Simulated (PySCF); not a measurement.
# IrN₆H₁₈ (+3): ligand-field states, part 3 of 3

PySCF 2.14.0. Atoms count from 0.

## 8. Ligand-field states: state-averaged CASSCF (bond length × 1.09)

Job settings and geometry (Å):

```
{"job": {"kind": "lf", "basis": {"metal": "x2c-TZVPall", "ligand": "x2c-SVPall"}, "nevpt": true, "reuse": true}, "charge": 3, "metal": "Ir", "open_shell": "d6"}
Ir     0.000000     0.000000     0.000000
N      0.000000     0.000000     2.299900
H      0.942357     0.000000     2.690237
H     -0.471179     0.816105     2.690237
H     -0.471179    -0.816105     2.690237
N      0.000000     0.000000    -2.299900
H     -0.942357     0.000000    -2.690237
H      0.471179     0.816105    -2.690237
H      0.471179    -0.816105    -2.690237
N      2.299900     0.000000     0.000000
H      2.690237     0.942357     0.000000
H      2.690237    -0.471179     0.816105
H      2.690237    -0.471179    -0.816105
N     -2.299900     0.000000     0.000000
H     -2.690237    -0.942357     0.000000
H     -2.690237     0.471179     0.816105
H     -2.690237     0.471179    -0.816105
N      0.000000     2.299900     0.000000
H      0.000000     2.690237     0.942357
H      0.816105     2.690237    -0.471179
H     -0.816105     2.690237    -0.471179
N     -0.000000    -2.299900     0.000000
H     -0.000000    -2.690237    -0.942357
H      0.816105    -2.690237     0.471179
H     -0.816105    -2.690237     0.471179
```

Level: state-averaged CASSCF of the metal d shell, SC-NEVPT2 on the averaged canonical orbitals, state-interaction spin-orbit coupling.

Output:

```text
basis functions 255, electrons 134, active (6e, 5o)
start from the orbitals of the previous structure
stage 1: DIIS on the effective Fock matrix, level shift 0.30
cycle   1  E = -18161.0976128190  dE = -1.816e+04  max|g| = 4.358e+01
cycle   2  E = -18162.5484444798  dE = -1.451e+00  max|g| = 2.486e-01
cycle   3  E = -18162.6051768115  dE = -5.673e-02  max|g| = 8.660e-02
cycle   4  E = -18162.6118113058  dE = -6.634e-03  max|g| = 3.795e-02
cycle   5  E = -18162.6130658705  dE = -1.255e-03  max|g| = 1.847e-02
cycle   6  E = -18162.6133730419  dE = -3.072e-04  max|g| = 7.517e-03
cycle   7  E = -18162.6134467800  dE = -7.374e-05  max|g| = 3.815e-03
cycle   8  E = -18162.6134666448  dE = -1.986e-05  max|g| = 2.030e-03
cycle   9  E = -18162.6134709125  dE = -4.268e-06  max|g| = 1.050e-03
cycle  10  E = -18162.6134718138  dE = -9.013e-07  max|g| = 5.235e-04
cycle  11  E = -18162.6134720246  dE = -2.108e-07  max|g| = 2.337e-04
cycle  12  E = -18162.6134720802  dE = -5.558e-08  max|g| = 1.097e-04
cycle  13  E = -18162.6134720933  dE = -1.318e-08  max|g| = 5.332e-05
cycle  14  E = -18162.6134720961  dE = -2.794e-09  max|g| = 2.541e-05
cycle  15  E = -18162.6134720968  dE = -6.257e-10  max|g| = 1.198e-05
cycle  16  E = -18162.6134720969  dE = -1.528e-10  max|g| = 5.608e-06
converged average energy = -18162.6134720969

 mult deg   label        CASSCF/cm-1   NEVPT2/cm-1
   1   1   1Ag                 0.0           0.0
   3   1   3Ag             15992.5       24360.8
   3   2   3Eg             16065.6       24447.3
   3   1   3Ag             20684.8       28531.8
   3   2   3Eg             20763.0       28617.7
   1   1   1Ag             21698.2       29506.1
   1   2   1Eg             21767.5       29587.8
   1   1   1Ag             30830.0       37563.6
   1   2   1Eg             30900.2       37637.6
   5   1   5Ag             24769.7       41268.5
   5   2   5Eg             24935.1       41461.2
   3   2   3Eg             39171.1       53505.0
   3   1   3Ag             39226.3       53558.3
   3   1   3Ag             39741.8       54172.2
   3   2   3Eg             39833.8       54279.7
   3   2   3Eg             44840.4       57502.4
   3   1   3Ag             44859.2       57518.0
   3   2   3Eg             43547.8       58011.1
   3   1   3Ag             43699.0       58134.6
   3   2   3Eg             43676.0       58261.7
   1   1   1Ag             46473.6       60043.0
   1   2   1Eg             46575.7       60177.1
   1   2   1Eg             47600.3       61158.0
   1   1   1Ag             48776.9       62187.8
   1   1   1Ag             53563.6       65763.8
   1   2   1Eg             53635.8       65861.0
   1   1   1Ag             53205.1       65977.8
   1   2   1Eg             53273.9       66051.2
   1   1   1Ag             53805.6       66644.8
   3   1   3Ag             56845.3       67662.8
   3   2   3Eg             56941.2       67788.5
   3   1   3Ag             56197.2       70806.8
   5   2   5Eg             50012.2       71178.1
   1   2   1Eg             62193.2       73793.6
   1   2   1Eg             65344.5       76845.8
   1   1   1Ag             65441.0       76965.8
   3   2   3Eg             64757.7       83944.7
   1   2   1Eg             71083.1       85215.1
   3   1   3Ag             67982.0       87154.1
   3   2   3Eg             68061.7       87245.3
   3   2   3Eg             68768.3       88008.9
   3   1   3Ag             68859.0       88116.0
   3   1   3Ag             69481.5       88653.3
   3   2   3Eg             72247.4       90104.3
   1   1   1Ag             75628.7       90567.4
   3   1   3Ag             76766.5       92360.8
   1   2   1Eg             76077.1       92994.2
   1   1   1Ag             76145.9       93079.1
   1   1   1Ag             75613.4       93585.8
   1   1   1Ag             78199.0       95390.1
   1   2   1Eg             78293.2       95505.0
   1   2   1Eg             87943.3       97903.6
   1   1   1Ag             89218.2       99645.4
   3   1   3Ag             85236.8      101131.7
   3   2   3Eg             85342.7      101258.2
   3   2   3Eg             85795.2      101930.0
   3   1   3Ag             85863.3      102017.8
   1   2   1Eg             92190.4      107075.2
   1   1   1Ag             92266.3      107172.4
   1   1   1Ag             91672.3      108778.4

spin-orbit levels / cm-1
      0.00  x1  1Ag 0.90 3Eg 0.06 3Ag 0.03
  22243.07  x2  3Eg 0.46 3Ag 0.24 3Eg 0.15
  23247.87  x1  3Ag 0.57 3Eg 0.27 3Eg 0.05
  23262.18  x2  3Eg 0.68 3Ag 0.16 1Eg 0.04
  23678.33  x2  3Eg 0.30 3Eg 0.22 1Eg 0.17
  23708.31  x1  3Eg 0.37 3Ag 0.24 1Ag 0.18
  28548.11  x1  3Eg 0.51 3Ag 0.24 1Ag 0.10
  28946.31  x1  3Eg 0.55 3Ag 0.18 1Ag 0.13
  28985.41  x2  3Ag 0.27 3Eg 0.26 3Eg 0.22
  30465.86  x2  3Eg 0.45 3Ag 0.24 3Eg 0.17
  31858.34  x2  3Eg 0.45 3Ag 0.42 3Eg 0.04
  31869.23  x1  3Eg 0.86 5Eg 0.04 3Ag 0.04
  33150.19  x1  3Ag 0.51 1Ag 0.28 3Eg 0.16
  33191.96  x1  3Eg 0.58 1Ag 0.36
  33234.27  x2  1Eg 0.64 3Eg 0.25 3Ag 0.05
  39006.32  x1  1Ag 0.87 3Eg 0.04
  39075.97  x2  1Eg 0.87 3Eg 0.03
  40394.56  x1  5Eg 0.52 5Ag 0.36 3Eg 0.05
  40408.92  x2  5Eg 0.60 5Ag 0.28 3Ag 0.04
  43263.82  x2  5Ag 0.62 5Eg 0.29 3Eg 0.04
  43377.10  x1  5Eg 0.92
  43394.08  x2  5Eg 0.74 5Ag 0.16
  45989.76  x2  5Eg 0.58 5Ag 0.32
  45996.53  x1  5Eg 0.61 5Ag 0.30 3Ag 0.03
  46141.86  x2  5Eg 0.47 5Ag 0.40 3Eg 0.04
  46213.52  x1  5Eg 0.86 3Eg 0.07 3Eg 0.04
  46368.14  x1  5Eg 0.61 5Ag 0.20 3Eg 0.06
  51826.78  x2  3Eg 0.33 3Ag 0.16 3Eg 0.14
  54156.25  x2  3Ag 0.30 3Eg 0.29 3Eg 0.25
  54188.92  x1  3Eg 0.54 3Ag 0.19 3Eg 0.17
```

Run time: 38 s. Hardware: 1 thread of Arm Neoverse V2, shared host; peak memory 0.78 GiB.

Warnings kept with the result: strongly covalent, metal-shell active space is small for this complex.

Key values:

| quantity | value |
| --- | --- |
| spin-orbit constant ζ | 3837 cm⁻¹ |

Powder susceptibility:

| T (K) | χT (cm³ K/mol) | μ(eff) |
| --- | --- | --- |
| 2 | 0.000 | 0.04 |
| 20 | 0.002 | 0.11 |
| 100 | 0.008 | 0.25 |
| 300 | 0.024 | 0.43 |

## 9. Ligand field across the series

From the NEVPT2 states (cm⁻¹; the spread is that of the fitted one-electron ligand-field levels):

| step | setting | ground state | next state | orbital spread | Racah B | ζ | μ(eff), 300 K |
| --- | --- | --- | --- | --- | --- | --- | --- |
| 2 | as given | 1Ag | 3Ag at 37624 | 44616 | 680 | 3784 | 0.31 |
| 5 | bond length × 0.98 | 1Ag | 3Ag at 41462 | 48571 | 663 | 3770 | 0.29 |
| 6 | bond length × 1.02 | 1Ag | 3Ag at 34142 | 41002 | 694 | 3797 | 0.34 |
| 7 | bond length × 1.05 | 1Ag | 3Ag at 29525 | 36181 | 707 | 3815 | 0.38 |
| 8 | bond length × 1.09 | 1Ag | 3Ag at 24361 | 30754 | 717 | 3837 | 0.43 |

## 10. Summary of results

The summary covers parts 1 to 3.

| quantity | value |
| --- | --- |
| spin-orbit constant ζ (step 2, state-averaged CASSCF) | 3784 cm⁻¹ |
| ground multiplicity, μ(eff) at 300 K (step 2, 6 donors at 2.11 Å) | 1, 0.31 μB |
| ground multiplicity, μ(eff) at 300 K (step 5, 6 donors at 2.07 Å) | 1, 0.29 μB |
| ground multiplicity, μ(eff) at 300 K (step 6, 6 donors at 2.15 Å) | 1, 0.34 μB |
| ground multiplicity, μ(eff) at 300 K (step 7, 6 donors at 2.22 Å) | 1, 0.38 μB |
| ground multiplicity, μ(eff) at 300 K (step 8, 6 donors at 2.30 Å) | 1, 0.43 μB |

What this shows: In step 2, χT goes from 0.00 at 2 K to 0.01 cm³ K/mol at 300 K: the ground level is non-magnetic, and only a small temperature-independent term remains. Steps 3, 4 are set aside: its active space failed the test for the metal's shell. The spread of the ligand-field levels runs from 30754 cm⁻¹ (bond length × 1.09) to 48571 cm⁻¹ (bond length × 0.98); μ(eff) at 300 K: 0.29 to 0.43 μB. The bonding is strongly covalent, and an active space of the metal's shell alone is small for it, so these values are rough.
